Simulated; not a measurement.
# An O vacancy in wurtzite ZnO, 95 atoms, charge +2, part 2 of 2

PAW.

## 5. Single point with HSE06

in.yaml reads:

```yaml
crystal:
  lattice:
    - [9.689772, 0.000000, 0.000000]
    - [0.000000, 11.188785, 0.000000]
    - [0.000000, 0.000000, 10.429038]
  atoms:
    - { symbol: Zn, position: [0.171779, 0.074046, 0.248786] }
    - { symbol: Zn, position: [0.164712, 0.085874, 0.754398] }
    - { symbol: Zn, position: [0.002456, 0.325270, 0.247775] }
    - { symbol: Zn, position: [0.996867, 0.333129, 0.751141] }
    - { symbol: Zn, position: [0.503401, 0.080378, 0.248381] }
    - { symbol: Zn, position: [0.500064, 0.086193, 0.751600] }
    - { symbol: Zn, position: [0.335695, 0.327833, 0.248315] }
    - { symbol: Zn, position: [0.329602, 0.331065, 0.753196] }
    - { symbol: Zn, position: [0.141422, 0.564721, 0.267647] }
    - { symbol: Zn, position: [0.158799, 0.582358, 0.744436] }
    - { symbol: Zn, position: [0.007460, 0.832954, 0.250067] }
    - { symbol: Zn, position: [0.996590, 0.834874, 0.755206] }
    - { symbol: Zn, position: [0.837708, 0.079673, 0.248326] }
    - { symbol: Zn, position: [0.833010, 0.083418, 0.749261] }
    - { symbol: Zn, position: [0.673692, 0.327333, 0.245353] }
    - { symbol: Zn, position: [0.670485, 0.331968, 0.751460] }
    - { symbol: Zn, position: [0.524038, 0.569006, 0.240621] }
    - { symbol: Zn, position: [0.500665, 0.581850, 0.742015] }
    - { symbol: Zn, position: [0.353306, 0.831044, 0.278216] }
    - { symbol: Zn, position: [0.330787, 0.840601, 0.742564] }
    - { symbol: Zn, position: [0.838154, 0.581158, 0.245524] }
    - { symbol: Zn, position: [0.828310, 0.583965, 0.746403] }
    - { symbol: Zn, position: [0.671382, 0.832061, 0.246412] }
    - { symbol: Zn, position: [0.665994, 0.834476, 0.748470] }
    - { symbol: Zn, position: [0.997267, 0.172479, 0.500515] }
    - { symbol: Zn, position: [0.001452, 0.163652, 0.999243] }
    - { symbol: Zn, position: [0.327792, 0.163138, 0.499713] }
    - { symbol: Zn, position: [0.334554, 0.163598, 0.001192] }
    - { symbol: Zn, position: [0.163527, 0.415438, 0.504638] }
    - { symbol: Zn, position: [0.167057, 0.413991, 0.998540] }
    - { symbol: Zn, position: [0.987796, 0.671267, 0.502544] }
    - { symbol: Zn, position: [0.000277, 0.665500, 0.998485] }
    - { symbol: Zn, position: [0.669245, 0.165666, 0.498697] }
    - { symbol: Zn, position: [0.669143, 0.163779, 0.998765] }
    - { symbol: Zn, position: [0.498491, 0.381059, 0.510600] }
    - { symbol: Zn, position: [0.501987, 0.411914, 0.995105] }
    - { symbol: Zn, position: [0.318803, 0.680016, 0.502305] }
    - { symbol: Zn, position: [0.334807, 0.665667, 0.952385] }
    - { symbol: Zn, position: [0.149911, 0.927115, 0.507239] }
    - { symbol: Zn, position: [0.170875, 0.913434, 0.006110] }
    - { symbol: Zn, position: [0.832331, 0.420622, 0.498470] }
    - { symbol: Zn, position: [0.835677, 0.415501, 0.998393] }
    - { symbol: Zn, position: [0.666026, 0.683027, 0.491973] }
    - { symbol: Zn, position: [0.671593, 0.667301, 0.992844] }
    - { symbol: Zn, position: [0.499194, 0.926092, 0.504399] }
    - { symbol: Zn, position: [0.502037, 0.915928, 0.999743] }
    - { symbol: Zn, position: [0.832409, 0.922163, 0.500244] }
    - { symbol: Zn, position: [0.835207, 0.915836, 0.999466] }
    - { symbol: O, position: [0.006181, 0.160564, 0.188432] }
    - { symbol: O, position: [0.999103, 0.167993, 0.689295] }
    - { symbol: O, position: [0.335726, 0.163012, 0.190137] }
    - { symbol: O, position: [0.332100, 0.166832, 0.688713] }
    - { symbol: O, position: [0.171204, 0.414795, 0.188685] }
    - { symbol: O, position: [0.165431, 0.415631, 0.691667] }
    - { symbol: O, position: [0.007596, 0.664743, 0.188664] }
    - { symbol: O, position: [0.994818, 0.668936, 0.690050] }
    - { symbol: O, position: [0.670587, 0.162507, 0.188045] }
    - { symbol: O, position: [0.666459, 0.167787, 0.687346] }
    - { symbol: O, position: [0.503565, 0.411124, 0.186175] }
    - { symbol: O, position: [0.499146, 0.414493, 0.689436] }
    - { symbol: O, position: [0.439446, 0.670140, 0.354145] }
    - { symbol: O, position: [0.330863, 0.666840, 0.689904] }
    - { symbol: O, position: [0.184891, 0.902615, 0.195940] }
    - { symbol: O, position: [0.160133, 0.919776, 0.695104] }
    - { symbol: O, position: [0.838462, 0.414339, 0.188134] }
    - { symbol: O, position: [0.832347, 0.417905, 0.686787] }
    - { symbol: O, position: [0.676869, 0.665880, 0.180891] }
    - { symbol: O, position: [0.661617, 0.667501, 0.678266] }
    - { symbol: O, position: [0.502798, 0.912825, 0.188735] }
    - { symbol: O, position: [0.501083, 0.919574, 0.692142] }
    - { symbol: O, position: [0.840067, 0.913333, 0.188536] }
    - { symbol: O, position: [0.832189, 0.916866, 0.688751] }
    - { symbol: O, position: [0.160529, 0.088800, 0.436933] }
    - { symbol: O, position: [0.168750, 0.079439, 0.943124] }
    - { symbol: O, position: [0.997753, 0.338318, 0.436454] }
    - { symbol: O, position: [0.001438, 0.331077, 0.939929] }
    - { symbol: O, position: [0.499205, 0.090382, 0.437612] }
    - { symbol: O, position: [0.501380, 0.082452, 0.940073] }
    - { symbol: O, position: [0.328763, 0.334855, 0.437564] }
    - { symbol: O, position: [0.333973, 0.331154, 0.940865] }
    - { symbol: O, position: [0.156768, 0.584946, 0.447867] }
    - { symbol: O, position: [0.166660, 0.580721, 0.937590] }
    - { symbol: O, position: [0.994692, 0.834620, 0.438617] }
    - { symbol: O, position: [0.003410, 0.831983, 0.943700] }
    - { symbol: O, position: [0.834366, 0.086806, 0.437226] }
    - { symbol: O, position: [0.835098, 0.081665, 0.937994] }
    - { symbol: O, position: [0.667347, 0.335897, 0.435011] }
    - { symbol: O, position: [0.669465, 0.331444, 0.939129] }
    - { symbol: O, position: [0.503648, 0.580276, 0.935875] }
    - { symbol: O, position: [0.322233, 0.853296, 0.461726] }
    - { symbol: O, position: [0.335976, 0.833190, 0.935932] }
    - { symbol: O, position: [0.821056, 0.586989, 0.435032] }
    - { symbol: O, position: [0.835876, 0.581231, 0.935076] }
    - { symbol: O, position: [0.663608, 0.844799, 0.435874] }
    - { symbol: O, position: [0.668336, 0.833043, 0.936796] }
  symmetry: { detect: false }
kpoints:
  mp_grid: { grid: [1, 1, 1], shift: [0.25, 0.25, 0.25] }
hamiltonian:
  xc: hse06
total_charge: 2
scf:
  occupations: { method: fermi_dirac, width: 0.01 }
output:
  forces: true
  eigenvalues: true
  populations: true
  charged_corrections: { epsilon: 8.3 }
  eigenstates: { kpoints: [[0.25, 0.25, 0.25]], e_range: [-6.0, 6.0], localisation: true }
```

Launch:

```
> dft run in.yaml --threads 8 --pin off --max-ram 118750MiB --runs-dir r --events-out ev --progress --plain --backend cuda --devices 0,
```

From the report of the run (the log itself wasn't saved):

| item | value |
| --- | --- |
| plane waves | 22135 |
| k points | 1 |
| bands | 523 |
| electrons | 856 |
| SCF iterations | 23 |
| outer exchange loops | 3 |
| free energy (eV) | -186007.6382 |
| E at zero smearing (eV) | -186007.6382 |
| Fermi energy (eV) | 7.553 |
| largest force (eV/Å) | 0.231 on atom 61 |
| monopole term (eV) | 0.940 |

Wall time 57 s (1 × NVIDIA GB300 Max-Q with 8 threads of Arm Neoverse-V2, shared host); peak host memory 5 GiB.

At the single k point (¼, ¼, ¼) the filled levels end at 5.970 eV and the empty ones begin at 9.136 eV, a spacing of 3.17 eV.

The states next to the gap (eigenstates.tsv), from the top filled level:

| level (eV) | spin | filling | atoms sharing it | main element | its share | largest atom |
| --- | --- | --- | --- | --- | --- | --- |
| -0.36 | both | 2.00 | 51.9 | O | 0.72 | – |
| -0.34 | both | 2.00 | 47.9 | O | 0.73 | – |
| -0.31 | both | 2.00 | 65.0 | O | 0.73 | – |
| -0.27 | both | 2.00 | 45.6 | O | 0.73 | – |
| -0.21 | both | 2.00 | 36.4 | O | 0.73 | O90 (0.10) |
| -0.09 | both | 2.00 | 62.0 | O | 0.74 | – |
| 0.00 | both | 2.00 | 56.7 | O | 0.74 | – |
| 3.17 | both | 0.00 | 65.9 | Zn | 0.52 | – |

## 6. What came out

What follows sums up all 2 parts.

```
                   level        time  top filled to lowest empty (eV)
      PBEsol, relaxation  10 s (GPU)                             1.59
                   HSE06  56 s (GPU)                             3.19
HSE06, at the band's top  57 s (GPU)                             3.17
```

```
                   quantity                             value
                 relaxation  7 recorded steps, 1.73 eV gained
              largest shift    0.47 Å (Zn37 and others alike)
barrier forwards, backwards                     1.45, 1.45 eV
                       jump                       O by 3.24 Å
            band iterations                                15
    top less start by HSE06                           1.61 eV
```

Relaxation gains 1.73 eV, with shifts up to 0.47 Å (Zn37 and others alike). The PBEsol barrier is 1.45 eV forwards and 1.45 eV back, about 56 times kT at 300 K, without charge corrections. The cell's size and k points aren't converged for it. The top is a first-order saddle. On the same two geometries HSE06 gives 1.61 eV. At the same k points, PBEsol gives a spacing 1.60 eV smaller than the 3.19 eV of HSE06. In a defect cell this spacing can involve defect levels, so it need not be the gap.
